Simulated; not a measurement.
# Cd3Si2: a trial structure relaxed, part 2 of 2

Where does Cd3Si2 go from the start given, Th3Ga2 type (P4/mbm, No. 127)?

DFT PBE, scalar-relativistic, plane waves, PAW. Earlier steps stand in the parts before.

## 4. Results

This closing draws on all 2 parts. Changes of volume or cell count from the first structure of part 1.

Formation energies count from the elements, computed with the same settings in runs not shown here.

| quantity | value |
| --- | --- |
| cell | a = 7.068 Å, b = 7.068 Å, c = 4.228 Å, α = 90.00°, β = 90.00°, γ = 90.00° |
| space group | P4/mbm (No. 127) |
| volume | 21.12 Å³/atom |
| gap on the mesh | none (metal) |
| formation energy from the elements | +0.309 eV/atom |

In words: The space group stayed P4/mbm, and from the first guess the volume went from 21.70 to 21.12 Å³/atom. The formation energy of +0.31 eV/atom is positive, so the elements lie lower than this structure; another structure of the compound can lie lower.

Wall times with 10 atoms in the input: PBE single point, 22 s; PBE cell relaxation, 6.6 min. They ran on one thread (processor not recorded). The times give a sense of scale, and aren't a controlled comparison. The program was a development build.
